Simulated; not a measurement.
Predict the output of the script below (unnamed code's Python interface).

Script `field.py`:
```python
"""Dipole of CH6BNO in the field of point charges."""

import dft as az
import numpy as np

geometry = (
    az.Crystal.molecule()
    .atom("B", (-1.1959, 0.8947, -0.4828))
    .atom("N", (0.226, 0.5483, -0.3867))
    .atom("C", (0.3345, -0.6795, 0.3812))
    .atom("O", (1.7933, -1.0278, 0.475))
    .atom("H", (-1.7465, 1.0346, -1.5752))
    .atom("H", (-1.8773, 1.1809, 0.4771))
    .atom("H", (0.7357, 1.3231, 0.1394))
    .atom("H", (-0.1678, -1.4955, -0.0854))
    .atom("H", (-0.0142, -0.5162, 1.4717))
    .atom("H", (1.9953, -1.3137, -0.4113))
)

setup = geometry.calculation()
setup = setup.basis(gaussian="def2-SVP").functional("pbe0", dispersion="d3bj")
setup = setup.forces()
# charges +q and -q at -R and +R make a nearly even field 2 k q / R^2 at the centre
centre = np.mean([site.position_ang for site in geometry.cartesian_sites], axis=0)
field = 2 * 14.399645 * 2.0 / 25.0 ** 2


def dipole(axis, sign):
    arm = 25.0 * np.eye(3)[axis]
    pair = [{"charge": sign * 2.0, "position_ang": (centre - arm).tolist()}, {"charge": -sign * 2.0, "position_ang": (centre + arm).tolist()}]
    deck = setup.input().set(az.key.basis.gaussian.point_charges, pair)
    return np.array(az.Session.from_dict(deck).plan().execute().report["charge_distribution"]["dipole_moment_e_ang"])


print(f"field {field:.4f} V/A")
alpha = np.array([(dipole(axis, 1) - dipole(axis, -1)) / (2 * field) * 14.399645 for axis in range(3)])
print("polarisability tensor (A^3)")
print(np.array2string(alpha, precision=3, suppress_small=True))
print(f"mean {np.trace(alpha) / 3:.3f} A^3 = {np.trace(alpha) / 3 / 0.14818471:.2f} bohr^3")
```

```console
$ python field.py
field 0.0922 V/A
polarisability tensor (A^3)
[[ 5.947 -0.966  0.24 ]
 [-0.943  4.815 -0.134]
 [ 0.241 -0.143  5.177]]
mean 5.313 A^3 = 35.86 bohr^3
```

Reading the output:
- The geometry is a force-field or estimated start, not a minimum of this method, and the basis set is short of its limit. The field of two point charges is only nearly even.
- Without diffuse functions polarisabilities are unreliable, as a rule too low, and they change with the bond lengths of this unrelaxed start.
- It ran for 16 s on 1 thread of Arm Neoverse V1, on a shared host, peak memory 0.22 GiB.
